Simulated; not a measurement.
**BrClH4Sn: reaction (ligand exchange)**

How high is the barrier for the reaction (ligand exchange)? Relax the two ends, then run a nudged elastic band between them. Meant to form: Sn1–Br6, H7–H2; to break: Sn1–H2, H7–Br6. The start is a guess near the saddle point, from which both ends are pulled out.

All numbers below are computed with an electronic-structure code (RKS B3LYP-D4/def2-SVP).

### 1 The system as given

Bond lengths: Sn1–Cl3 2.410 Å, Sn1–H4 1.739 Å, Sn1–H5 1.739 Å, Sn1–Br6 2.890 Å. Angles: Cl3–Sn1–H4 109.5°, Cl3–Sn1–H5 109.5°, Cl3–Sn1–Br6 67.1°, H4–Sn1–H5 109.5°, H4–Sn1–Br6 72.9°, H5–Sn1–Br6 176.5°.

Structure file:

```xyz
7

Sn    0.0000    0.0000    0.0000
H     0.0000    0.0000    2.0900
Cl    2.2726    0.0000   -0.8025
H    -0.8195    1.4198   -0.5794
H    -0.8195   -1.4198   -0.5794
Br    1.5157    2.2857    0.9113
H     0.5587    0.8425    2.1450
```

### 2 A restrained relaxation towards end A

Springs on the bonds that form and break draw the guess towards this end; the thresholds are loose.

Contents of input.yaml:

```yaml
crystal:
  periodic: [false, false, false]
  atoms:
    - { symbol: Sn, position_ang: [0.0, 0.0, 0.0] }
    - { symbol: H, position_ang: [0.0, 0.0, 2.09] }
    - { symbol: Cl, position_ang: [2.2726, 0.0, -0.8025] }
    - { symbol: H, position_ang: [-0.8195, 1.4198, -0.5794] }
    - { symbol: H, position_ang: [-0.8195, -1.4198, -0.5794] }
    - { symbol: Br, position_ang: [1.5157, 2.2857, 0.9113] }
    - { symbol: H, position_ang: [0.5587, 0.8425, 2.145] }
basis:
  gaussian: { orbitals: def2-SVP }
hamiltonian:
  xc: b3lyp
  dispersion: d4
relax:
  f_tol: 0.15
  max_steps: 25
  restrain:
    - { distance: [0, 5], at: 3.79, k: 30.0 }
    - { distance: [6, 1], at: 1.86, k: 30.0 }
    - { distance: [0, 1], at: 1.74, k: 30.0 }
    - { distance: [6, 5], at: 1.55, k: 30.0 }
```

Launch:

```
> dft run input.yaml --threads 2 --pin off --max-ram 3072MiB --backend cpu --events-out ev --progress --plain --runs-dir out
```

Output:

```text
Warning: RAYON_NUM_THREADS=2 ignored (pool sized by the plan → 2); use --threads N
The last accepted step is kept in <dir> (removed where the run ends without a failure and the disk answers)
Engine: dft, aarch64-unknown-linux-gnu
Functional definition: B3LYP
  parameter a0 = 0.2
  parameter ax = 0.72
  parameter ac = 0.81
  exchange = (1 - a0 - ax)*slater_x + ax*b88_x + a0*exact_x
  correlation = (1 - ac)*vwn_rpa_c + ac*lyp_c
1089 factors; integrals over basis functions are off by at most 4.8e-4 eV
mean field evaluation 1: about -88452.2048 eV, gradient 2.3e1 eV
mean field evaluation 2: about -88428.1512 eV, gradient 7.6e1 eV
mean field evaluation 4: about -88454.1280 eV, gradient 4.0e0 eV
mean field evaluation 8: about -88454.1904 eV, gradient 8.9e-2 eV
mean field evaluation 16: about -88454.1904 eV, gradient 7.4e-5 eV
mean field -88454.19041912 eV, -3250.6315414991 hartree, gradient 1.1e-5 eV, S^2 0.000000; 0 other end points of the search recorded, 0 dependent functions left out
the calculation of the forces begins
reference -88454.19068223 eV, -3250.6315511681 hartree; 39, 39 occupied and 57, 57 virtual orbitals, 1089 factors
relax step   1: F+E_penalty+E_count = -88454.53113580 eV  Δ(F+E_penalty+E_count) = +0.000e0 eV  max|allowed force component| = 1.974e0 eV/Å  E_restraint = 29.74289980 eV  max|allowed force component, restraints' pulls added| = 3.247e1 eV/Å  Δτ_max = 0.0000 Å  (29 SCF iters, accepted)
  distance Sn 0 - Br 5 = 2.8900 Å
  distance H 6 - H 1 = 1.0124 Å
  distance Sn 0 - H 1 = 2.0900 Å
  distance H 6 - Br 5 = 2.1262 Å
these checks for a lower state are left out or cut short: starts, cluster_reference, orbital_swaps, neighbouring_geometries, increment
1089 factors; integrals over basis functions are off by at most 6.7e-4 eV
mean field -88454.36668257 eV, -3250.6380190614 hartree, gradient 1.6e-5 eV, S^2 0.000000; 0 other end points of the search recorded, 0 dependent functions left out
the calculation of the forces begins
reference -88454.36694755 eV, -3250.6380287992 hartree; 39, 39 occupied and 57, 57 virtual orbitals, 1089 factors
relax step   2: F+E_penalty+E_count = -88454.68384841 eV  Δ(F+E_penalty+E_count) = -1.527e-1 eV  max|allowed force component| = 2.431e0 eV/Å  E_restraint = 14.47987175 eV  max|allowed force component, restraints' pulls added| = 2.311e1 eV/Å  Δτ_max = 0.1965 Å  (34 SCF iters, accepted)
  distance Sn 0 - Br 5 = 3.1263 Å
  distance H 6 - H 1 = 1.3115 Å
  distance Sn 0 - H 1 = 2.0104 Å
  distance H 6 - Br 5 = 1.9384 Å
these checks for a lower state are left out or cut short: starts, cluster_reference, orbital_swaps, neighbouring_geometries, increment
1091 factors; integrals over basis functions are off by at most 3.6e-4 eV
mean field evaluation 32: about -88454.9555 eV, gradient 2.2e-5 eV
mean field -88454.95546315 eV, -3250.6596563485 hartree, gradient 2.3e-5 eV, S^2 0.000000; 0 other end points of the search recorded, 0 dependent functions left out
the calculation of the forces begins
reference -88454.95572955 eV, -3250.6596661386 hartree; 39, 39 occupied and 57, 57 virtual orbitals, 1091 factors
relax step   3: F+E_penalty+E_count = -88455.25450634 eV  Δ(F+E_penalty+E_count) = -5.707e-1 eV  max|allowed force component| = 3.670e0 eV/Å  E_restraint = 5.31008782 eV  max|allowed force component, restraints' pulls added| = 1.310e1 eV/Å  Δτ_max = 0.1953 Å  (29 SCF iters, accepted)
  distance Sn 0 - Br 5 = 3.3230 Å
  distance H 6 - H 1 = 1.5997 Å
  distance Sn 0 - H 1 = 1.9082 Å
  distance H 6 - Br 5 = 1.7496 Å
these checks for a lower state are left out or cut short: starts, cluster_reference, orbital_swaps, neighbouring_geometries, increment
1091 factors; integrals over basis functions are off by at most 4.4e-4 eV
mean field -88455.84635515 eV, -3250.6923960257 hartree, gradient 1.4e-5 eV, S^2 0.000000; 0 other end points of the search recorded, 0 dependent functions left out
the calculation of the forces begins
reference -88455.84662548 eV, -3250.6924059602 hartree; 39, 39 occupied and 57, 57 virtual orbitals, 1091 factors
relax step   4: F+E_penalty+E_count = -88456.13446345 eV  Δ(F+E_penalty+E_count) = -8.800e-1 eV  max|allowed force component| = 3.355e0 eV/Å  E_restraint = 0.87733567 eV  max|allowed force component, restraints' pulls added| = 4.459e0 eV/Å  Δτ_max = 0.1939 Å  (27 SCF iters, accepted)
  distance Sn 0 - Br 5 = 3.5575 Å
  distance H 6 - H 1 = 1.8346 Å
  distance Sn 0 - H 1 = 1.7915 Å
  distance H 6 - Br 5 = 1.5838 Å
these checks for a lower state are left out or cut short: starts, cluster_reference, orbital_swaps, neighbouring_geometries, increment
1090 factors; integrals over basis functions are off by at most 9.5e-4 eV
mean field -88456.45349538 eV, -3250.7147080177 hartree, gradient 1.3e-5 eV, S^2 0.000000; 0 other end points of the search recorded, 0 dependent functions left out
the calculation of the forces begins
reference -88456.45376732 eV, -3250.7147180110 hartree; 39, 39 occupied and 57, 57 virtual orbitals, 1090 factors
relax step   5: F+E_penalty+E_count = -88456.73228482 eV  Δ(F+E_penalty+E_count) = -5.978e-1 eV  max|allowed force component| = 1.575e0 eV/Å  E_restraint = 0.06215685 eV  max|allowed force component, restraints' pulls added| = 1.403e0 eV/Å  Δτ_max = 0.1946 Å  (27 SCF iters, accepted)
  distance Sn 0 - Br 5 = 3.7322 Å
  distance H 6 - H 1 = 1.8807 Å
  distance Sn 0 - H 1 = 1.7510 Å
  distance H 6 - Br 5 = 1.5342 Å
these checks for a lower state are left out or cut short: starts, cluster_reference, orbital_swaps, neighbouring_geometries, increment
1091 factors; integrals over basis functions are off by at most 8.4e-4 eV
mean field -88456.61788532 eV, -3250.7207492364 hartree, gradient 1.7e-5 eV, S^2 0.000000; 0 other end points of the search recorded, 0 dependent functions left out
the calculation of the forces begins
reference -88456.61815657 eV, -3250.7207592047 hartree; 39, 39 occupied and 57, 57 virtual orbitals, 1091 factors
relax step   6: F+E_penalty+E_count = -88456.88527247 eV  Δ(F+E_penalty+E_count) = -1.530e-1 eV  max|allowed force component| = 1.356e0 eV/Å  E_restraint = 0.02795303 eV  max|allowed force component, restraints' pulls added| = 2.700e-1 eV/Å  Δτ_max = 0.2000 Å  (27 SCF iters, accepted)
  distance Sn 0 - Br 5 = 3.7944 Å
  distance H 6 - H 1 = 1.8599 Å
  distance Sn 0 - H 1 = 1.7353 Å
  distance H 6 - Br 5 = 1.5073 Å
these checks for a lower state are left out or cut short: starts, cluster_reference, orbital_swaps, neighbouring_geometries, increment
1090 factors; integrals over basis functions are off by at most 9.5e-4 eV
mean field -88456.65098131 eV, -3250.7219654917 hartree, gradient 1.4e-5 eV, S^2 0.000000; 0 other end points of the search recorded, 0 dependent functions left out
the calculation of the forces begins
reference -88456.65125280 eV, -3250.7219754688 hartree; 39, 39 occupied and 57, 57 virtual orbitals, 1090 factors
relax step   7: F+E_penalty+E_count = -88456.91124707 eV  Δ(F+E_penalty+E_count) = -2.597e-2 eV  max|allowed force component| = 1.527e0 eV/Å  E_restraint = 0.02838366 eV  max|allowed force component, restraints' pulls added| = 2.775e-1 eV/Å  Δτ_max = 0.2000 Å  (27 SCF iters, accepted)
  distance Sn 0 - Br 5 = 3.7971 Å
  distance H 6 - H 1 = 1.8621 Å
  distance Sn 0 - H 1 = 1.7346 Å
  distance H 6 - Br 5 = 1.5075 Å
these checks for a lower state are left out or cut short: starts, cluster_reference, orbital_swaps, neighbouring_geometries, increment
1090 factors; integrals over basis functions are off by at most 9.5e-4 eV
mean field evaluation 64: about -88456.6545 eV, gradient 8.0e-2 eV
mean field -88456.65449259 eV, -3250.7220945288 hartree, gradient 1.1e-5 eV, S^2 0.000000; 0 other end points of the search recorded, 0 dependent functions left out
the calculation of the forces begins
reference -88456.65476492 eV, -3250.7221045367 hartree; 39, 39 occupied and 57, 57 virtual orbitals, 1090 factors
relax step   8: F+E_penalty+E_count = -88456.91339807 eV  Δ(F+E_penalty+E_count) = -2.151e-3 eV  max|allowed force component| = 1.506e0 eV/Å  E_restraint = 0.02918920 eV  max|allowed force component, restraints' pulls added| = 3.048e-1 eV/Å  Δτ_max = 0.0375 Å  (27 SCF iters, accepted)
  distance Sn 0 - Br 5 = 3.7962 Å
  distance H 6 - H 1 = 1.8583 Å
  distance Sn 0 - H 1 = 1.7343 Å
  distance H 6 - Br 5 = 1.5067 Å
these checks for a lower state are left out or cut short: starts, cluster_reference, orbital_swaps, neighbouring_geometries, increment
1090 factors; integrals over basis functions are off by at most 9.1e-4 eV
mean field -88456.66987753 eV, -3250.7226599151 hartree, gradient 1.5e-5 eV, S^2 0.000000; 0 other end points of the search recorded, 0 dependent functions left out
the calculation of the forces begins
reference -88456.67015091 eV, -3250.7226699615 hartree; 39, 39 occupied and 57, 57 virtual orbitals, 1090 factors
relax step   9: F+E_penalty+E_count = -88456.92604306 eV  Δ(F+E_penalty+E_count) = -1.264e-2 eV  max|allowed force component| = 1.385e0 eV/Å  E_restraint = 0.03800362 eV  max|allowed force component, restraints' pulls added| = 3.364e-1 eV/Å  Δτ_max = 0.1223 Å  (26 SCF iters, accepted)
  distance Sn 0 - Br 5 = 3.7962 Å
  distance H 6 - H 1 = 1.8750 Å
  distance Sn 0 - H 1 = 1.7333 Å
  distance H 6 - Br 5 = 1.5028 Å
these checks for a lower state are left out or cut short: starts, cluster_reference, orbital_swaps, neighbouring_geometries, increment
1090 factors; integrals over basis functions are off by at most 8.7e-4 eV
mean field -88456.67337263 eV, -3250.7227883576 hartree, gradient 1.2e-5 eV, S^2 0.000000; 0 other end points of the search recorded, 0 dependent functions left out
the calculation of the forces begins
reference -88456.67364562 eV, -3250.7227983897 hartree; 39, 39 occupied and 57, 57 virtual orbitals, 1090 factors
relax step  10: F+E_penalty+E_count = -88456.92789698 eV  Δ(F+E_penalty+E_count) = -1.854e-3 eV  max|allowed force component| = 1.348e0 eV/Å  E_restraint = 0.03498108 eV  max|allowed force component, restraints' pulls added| = 2.414e-2 eV/Å  Δτ_max = 0.0914 Å  (27 SCF iters, accepted)
  distance Sn 0 - Br 5 = 3.7948 Å
  distance H 6 - H 1 = 1.8629 Å
  distance Sn 0 - H 1 = 1.7352 Å
  distance H 6 - Br 5 = 1.5023 Å
1090 factors; integrals over basis functions are off by at most 8.7e-4 eV
mean field evaluation 96: about -88456.6734 eV, gradient 2.1e-4 eV
mean field -88456.67337263 eV, -3250.7227883576 hartree, gradient 1.2e-5 eV, S^2 0.000000; 1 other end points of the search recorded, 0 dependent functions left out
the calculation of the forces begins
reference -88456.67364562 eV, -3250.7227983897 hartree; 39, 39 occupied and 57, 57 virtual orbitals, 1090 factors
Total energy: -88456.92816997 eV, -3250.7321519870 hartree
Atom 0 at    -0.115834    -0.182501    -0.087664 Å, force    -0.019227    -0.108380     0.060215 eV/Å
Atom 1 at     0.100512    -0.133923     1.633338 Å, force    -0.060685    -0.078166    -0.160695 eV/Å
Atom 2 at     2.054192    -0.419646    -1.010573 Å, force    -0.010732     0.002920     0.006114 eV/Å
Atom 3 at    -0.785861     1.271243    -0.682921 Å, force    -0.005334    -0.000929    -0.001516 eV/Å
Atom 4 at    -0.988794    -1.584305    -0.550333 Å, force    -0.005639    -0.001299     0.004727 eV/Å
Atom 5 at     1.444472     2.769505     1.715481 Å, force    -0.352848    -1.162620     0.500812 eV/Å
Atom 6 at     0.999312     1.407827     2.167672 Å, force     0.454465     1.348475    -0.409657 eV/Å
Dipole moment:    -0.527820    -0.133039     0.181382 e Å
```

It took 30 s on 2 threads of Arm Neoverse V2, shared host; peak memory 0.23 GiB.

The steps of the relaxation:

| step | energy from step 1 (eV) | largest force component (eV/Å) |
| --- | --- | --- |
| 1 | 0.0000 | 1.9743 |
| 2 | -0.1527 | 2.4311 |
| 3 | -0.7234 | 3.6704 |
| 4 | -1.6033 | 3.3552 |
| 5 | -2.2011 | 1.5752 |
| 6 | -2.3541 | 1.3559 |
| 7 | -2.3801 | 1.5272 |
| 8 | -2.3823 | 1.5062 |
| 9 | -2.3949 | 1.3852 |
| 10 | -2.3968 | 1.3485 |

Step 1 is the start. Energies and forces in the table leave out the springs, which the log lists apart; the run stops on the force with the springs' pull added.

After: Bond lengths: Sn1–H2 1.735 Å, Sn1–Cl3 2.370 Å, Sn1–H4 1.708 Å, Sn1–H5 1.715 Å, Br6–H7 1.502 Å. Angles: H2–Sn1–Cl3 106.0°, H2–Sn1–H4 111.8°, H2–Sn1–H5 110.7°, Cl3–Sn1–H4 108.0°, Cl3–Sn1–H5 106.2°, H4–Sn1–H5 113.7°.

Pairs that crossed the distance rule for bonds on the way: came closer Sn1–H2, Br6–H7; moved apart Sn1–Br6.

### 3 Relaxing end A

It starts where the restrained run ended.

Contents of input.yaml:

```yaml
crystal:
  periodic: [false, false, false]
  atoms:
    - { symbol: Sn, position_ang: [-0.115834, -0.182501, -0.087664] }
    - { symbol: H, position_ang: [0.100512, -0.133923, 1.633338] }
    - { symbol: Cl, position_ang: [2.054192, -0.419646, -1.010573] }
    - { symbol: H, position_ang: [-0.785861, 1.271243, -0.682921] }
    - { symbol: H, position_ang: [-0.988794, -1.584305, -0.550333] }
    - { symbol: Br, position_ang: [1.444472, 2.769505, 1.715481] }
    - { symbol: H, position_ang: [0.999312, 1.407827, 2.167672] }
basis:
  gaussian: { orbitals: def2-SVP }
hamiltonian:
  xc: b3lyp
  dispersion: d4
relax:
  f_tol: 0.03
  max_steps: 50
```

Launch:

```
> dft run input.yaml --threads 2 --pin off --max-ram 3072MiB --backend cpu --events-out ev --progress --plain --runs-dir out
```

Output (excerpt; [...] marks lines left out):

```text
Warning: RAYON_NUM_THREADS=2 ignored (pool sized by the plan → 2); use --threads N
[...]
[... 1 set-up line as earlier in the session ...]
[...]
1085 factors; integrals over basis functions are off by at most 3.3e-4 eV
[...]
mean field -88456.67339448 eV, -3250.7227891606 hartree, gradient 2.9e-5 eV, S^2 0.000000; 0 other end points of the search recorded, 0 dependent functions left out
[...]
relax step  10: F+E_penalty+E_count = -88457.04578736 eV  Δ(F+E_penalty+E_count) = +1.497e-3 eV  max|allowed force component| = 4.583e-1 eV/Å  Δτ_max = 0.1463 Å  (27 SCF iters, rejected (line search))
[...]
relax step  13: F+E_penalty+E_count = -88457.05643886 eV  Δ(F+E_penalty+E_count) = -1.975e-3 eV  max|allowed force component| = 2.733e-1 eV/Å  Δτ_max = 0.1099 Å  (27 SCF iters, accepted)
[...]
relax step  14: F+E_penalty+E_count = -88457.06559797 eV  Δ(F+E_penalty+E_count) = -9.159e-3 eV  max|allowed force component| = 1.526e-1 eV/Å  Δτ_max = 0.0864 Å  (26 SCF iters, accepted)
[...]
```

### 4 The output, continued: end point A relaxed

The log, continued (excerpt; [...] marks lines left out):

```text
1085 factors; integrals over basis functions are off by at most 3.8e-4 eV
mean field -88456.83423619 eV, -3250.7286999844 hartree, gradient 2.0e-5 eV, S^2 0.000000; 0 other end points of the search recorded, 0 dependent functions left out
[...]
reference -88456.83451922 eV, -3250.7287103855 hartree; 39, 39 occupied and 57, 57 virtual orbitals, 1085 factors
[...]
Atom 3 at    -0.871005     1.197857    -0.705891 Å, force    -0.001727     0.000642     0.000233 eV/Å
Atom 4 at    -0.715660    -1.632540    -1.017922 Å, force     0.000810     0.000429     0.000785 eV/Å
Atom 5 at     1.359092     2.787291     2.096881 Å, force    -0.000303     0.001698     0.001994 eV/Å
Atom 6 at     1.976754     1.743993     1.318573 Å, force    -0.001982    -0.006970    -0.005267 eV/Å
Dipole moment:    -0.506484    -0.280864    -0.180094 e Å
```

It took 66 s on 2 threads of Arm Neoverse V2, shared host; peak memory 0.23 GiB.

Step by step:

| step | energy from step 1 (eV) | largest force component (eV/Å) |
| --- | --- | --- |
| 1 | 0.0000 | 1.3485 |
| 2 | -0.0898 | 0.2904 |
| 3 | -0.0969 | 0.0438 |
| 4 | -0.0991 | 0.0644 |
| 5 | -0.1020 | 0.0549 |
| 6 | -0.1107 | 0.0540 |
| 7x | -0.0911 | 0.9314 |
| 8 | -0.1150 | 0.0336 |
| 9 | -0.1194 | 0.0718 |
| 10x | -0.1179 | 0.4583 |
| 11 | -0.1231 | 0.0681 |
| 12 | -0.1265 | 0.1177 |
| 13 | -0.1285 | 0.2733 |
| 14 | -0.1377 | 0.1526 |
| 15 | -0.1530 | 0.2816 |
| 16 | -0.1671 | 0.4615 |
| 17 | -0.1676 | 0.9360 |
| 18 | -0.2381 | 0.1604 |
| 19 | -0.2661 | 0.0796 |
| 20 | -0.2785 | 0.0588 |
| 21 | -0.2809 | 0.0693 |
| 22 | -0.2840 | 0.0356 |
| 23 | -0.2851 | 0.0070 |

Step 1 is the start. 2 steps were tried and not accepted (marked x).

After: Bond lengths: Sn1–H2 1.709 Å, Sn1–Cl3 2.401 Å, Sn1–H4 1.709 Å, Sn1–H5 1.713 Å, Br6–H7 1.441 Å. Angles: H2–Sn1–Cl3 105.7°, H2–Sn1–H4 114.3°, H2–Sn1–H5 112.9°, Cl3–Sn1–H4 105.7°, Cl3–Sn1–H5 104.2°, H4–Sn1–H5 112.9°.

(Continued in part 2 of 4.)
